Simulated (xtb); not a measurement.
# CH7B3S (SMILES BSC(B)B): GFN1-xTB

Aim: the energy change on altering one bond length of CH7B3S at GFN1-xTB, from 2 runs. 

Program for the calculation: xtb 6.7.1.

8 further runs of the same task are left out: 8 set aside as unsound or not needed.

### 1 Starting point

CH7B3S has 12 atoms, charge 0, and is taken as a singlet. As SMILES, `BSC(B)B`. The coordinates come from a GFN2-xTB relaxation. This is one conformer, not always the lowest.

Bond lengths: B1–S2 1.766 Å, S2–C3 1.865 Å, C3–B4 1.593 Å, C3–B5 1.526 Å, B1–H6 1.163 Å, B1–H7 1.167 Å, C3–H8 1.087 Å, B4–H9 1.173 Å, B4–H10 1.174 Å, B5–H11 1.169 Å, B5–H12 1.171 Å. Some angles: B1–S2–C3 108.1°, S2–C3–B4 72.2°, S2–C3–B5 122.2°, B4–C3–B5 121.9°, S2–B1–H6 122.0°, S2–B1–H7 115.6°, S2–C3–H8 104.7°, B4–C3–H8 111.6°, B5–C3–H8 116.1°, C3–B4–H9 119.0°.

### 2 Energy and gradient at GFN1-xTB

The input, input.xyz:

```xyz
12

B      0.187890     1.813450     0.774420
S     -1.121350     0.629030     0.759220
C     -0.455690    -0.960930     0.047780
B     -0.776900     0.018590    -1.166990
B      0.960600    -1.449740     0.335930
H      1.266020     1.543940     0.430900
H     -0.095150     2.872520     1.174100
H     -1.251400    -1.685600     0.198090
H     -1.814080    -0.065960    -1.707500
H      0.094190     0.611300    -1.684400
H      1.787650    -0.779780     0.819060
H      1.218240    -2.546820     0.019380
```

Launch:

```sh
$ xtb --json --gfn 1 --grad -- input.xyz | tee xtb.out
```

The log of the run:

```text
* xtb version 6.7.1
[...]
          :  # basis functions                  40          :
[...]
          :  # electrons                        26          :
[...]
          :  Hamiltonian                  GFN1-xTB          :
[...]
          :  net charge                          0          :
          :  unpaired electrons                  0          :
[...]
   *** convergence criteria satisfied after 10 iterations ***
[...]
         ::                     SUMMARY                     ::
         :::::::::::::::::::::::::::::::::::::::::::::::::::::
         :: total energy             -13.716834256001 Eh    ::
         :: gradient norm              0.023734449411 Eh/a0 ::
         :: HOMO-LUMO gap              4.167073552051 eV    ::
         ::.................................................::
         :: SCC energy               -13.872272972004 Eh    ::
         :: -> electrostatic           0.005179888374 Eh    ::
         :: repulsion energy           0.159938714617 Eh    ::
         :: dispersion energy         -0.004499998614 Eh    ::
         :: halogen bond corr.         0.000000000000 Eh    ::
         :: add. restraining           0.000000000000 Eh    ::
         :: total charge              -0.000000000000 e     ::
         :::::::::::::::::::::::::::::::::::::::::::::::::::::
[...]
        13        2.0000           -0.4363459             -11.8736 (HOMO)
        14                         -0.2832088              -7.7065 (LUMO)
[...]
     #   Z sym  total        # sym  WBO       # sym  WBO       # sym  WBO
 ---------------------------------------------------------------------------
     1   5 B    3.262 --     2 S    1.205     6 H    0.965     7 H    0.964
     2  16 S    2.561 --     1 B    1.205     3 C    0.809     4 B    0.475
     3   6 C    3.867 --     5 B    1.155     8 H    0.961     4 B    0.876
                             2 S    0.809
     4   5 B    3.432 --    10 H    0.963     9 H    0.958     3 C    0.876
                             2 S    0.475
     5   5 B    3.228 --     3 C    1.155    11 H    0.967    12 H    0.961
     6   1 H    1.005 --     1 B    0.965
     7   1 H    1.003 --     1 B    0.964
     8   1 H    1.014 --     3 C    0.961
     9   1 H    1.000 --     4 B    0.958
    10   1 H    0.993 --     4 B    0.963
    11   1 H    0.999 --     5 B    0.967
[...]
          | TOTAL ENERGY              -13.716834256001 Eh   |
          | GRADIENT NORM               0.023734449411 Eh/α |
          | HOMO-LUMO GAP               4.167073552051 eV   |
           -------------------------------------------------
[...]
```

Standard error:

```text
normal termination of xtb
```

Wall time 0.059 s (1 thread of Intel Xeon Platinum 8259CL at 2.50GHz (Skylake/Cascade Lake), shared host).

### 3 The distorted shape at the same level

The input, .CHRG:

```
0
```

The input, .UHF:

```
0
```

The input, struc.tmol:

```
$coord
     -0.961770441950      2.530921537068      2.245612576498  b
     -3.435875473355      0.292692120539      2.216888739404  s
     -2.177960381237     -2.711896828571      0.872461985300  c
     -2.784959309728     -0.860872294978     -1.423120619112  b
      0.498439831810     -3.635613855550      1.416986568111  b
      1.075599984793      2.021621449220      1.596453858167  h
     -1.496638524264      4.532273783875      3.000898313989  h
     -3.681634355863     -4.081324659304      1.156506719093  h
     -4.744945451667     -1.020648638815     -2.444536486733  h
      0.177993303679      1.155189579984     -3.183054684320  h
      2.061337823181     -2.369572941095      2.329969950701  h
      0.985308870558     -5.708794592354      0.818793763361  h
$end
```

Launch:

```sh
$ xtb struc.tmol --gfn 1 --grad > out.txt
```

The log of the run:

```text
* xtb version 6.7.1
[...]
          :  # basis functions                  40          :
[...]
          :  # electrons                        26          :
[...]
          :  Hamiltonian                  GFN1-xTB          :
[...]
          :  net charge                          0          :
          :  unpaired electrons                  0          :
[...]
   *** convergence criteria satisfied after 12 iterations ***
[...]
         ::                     SUMMARY                     ::
         :::::::::::::::::::::::::::::::::::::::::::::::::::::
         :: total energy             -13.614913309156 Eh    ::
         :: gradient norm              0.078584386578 Eh/a0 ::
         :: HOMO-LUMO gap              2.928709496263 eV    ::
         ::.................................................::
         :: SCC energy               -13.756916173269 Eh    ::
         :: -> electrostatic           0.009008347121 Eh    ::
         :: repulsion energy           0.146741267471 Eh    ::
         :: dispersion energy         -0.004738403357 Eh    ::
         :: halogen bond corr.         0.000000000000 Eh    ::
         :: add. restraining           0.000000000000 Eh    ::
         :: total charge               0.000000000000 e     ::
         :::::::::::::::::::::::::::::::::::::::::::::::::::::
[...]
        13        2.0000           -0.3931601             -10.6984 (HOMO)
        14                         -0.2855320              -7.7697 (LUMO)
[...]
     #   Z sym  total        # sym  WBO       # sym  WBO       # sym  WBO
 ---------------------------------------------------------------------------
     1   5 b    3.252 --     2 s    1.167     6 h    0.965     7 h    0.963
     2  16 s    2.567 --     1 b    1.167     3 c    0.809     4 b    0.502
     3   6 c    3.875 --     5 b    1.138     8 h    0.952     4 b    0.889
                             2 s    0.809
     4   5 b    3.359 --     9 h    0.948     3 c    0.889    10 h    0.844
                             2 s    0.502
     5   5 b    3.213 --     3 c    1.138    11 h    0.967    12 h    0.961
     6   1 h    1.019 --     1 b    0.965
     7   1 h    1.003 --     1 b    0.963
     8   1 h    1.013 --     3 c    0.952
     9   1 h    1.016 --     4 b    0.948
    10   1 h    0.967 --     4 b    0.844
    11   1 h    1.000 --     5 b    0.967
[...]
          | TOTAL ENERGY              -13.614913309156 Eh   |
          | GRADIENT NORM               0.078584386578 Eh/α |
          | HOMO-LUMO GAP               2.928709496263 eV   |
           -------------------------------------------------
[...]
```

Standard error:

```text
normal termination of xtb
```

It took 0.046 s on 1 thread of Intel Xeon Platinum 8259CL at 2.50GHz (Skylake/Cascade Lake), shared host.

### 4 Summary of results

Level: GFN1-xTB.

| quantity | value |
| --- | --- |
| first shape: total energy | -13.71683 Eh |
| first shape: dipole moment | 1.67 D |
| first shape: HOMO energy | -11.87 eV |
| first shape: LUMO energy | -7.71 eV |
| first shape: HOMO–LUMO gap | 4.17 eV |
| first shape: dispersion energy | -11.81 kJ/mol |
| first shape: largest force on an atom | 0.561 eV/Å |
| distorted shape: total energy | -13.61491 Eh |
| distorted shape: dipole moment | 2.81 D |
| distorted shape: HOMO energy | -10.70 eV |
| distorted shape: LUMO energy | -7.77 eV |
| distorted shape: HOMO–LUMO gap | 2.93 eV |
| distorted shape: dispersion energy | -12.44 kJ/mol |
| distorted shape: largest force on an atom | 3.134 eV/Å |
| energy change with the B4–H10 bond stretched from 1.174 to 2.113 Å | 2.773 eV |

In words: With the B4–H10 bond stretched from 1.174 to 2.113 Å the energy rises by 2.77 eV (64 kcal/mol). The first shape isn't relaxed at this level, so the change isn't measured from a minimum. The largest force (first shape) is 0.56 eV/Å: the shape isn't a stationary point for this species at this level. Mulliken charges (distorted shape) run from -0.17 on H10 to +0.25 on B1.
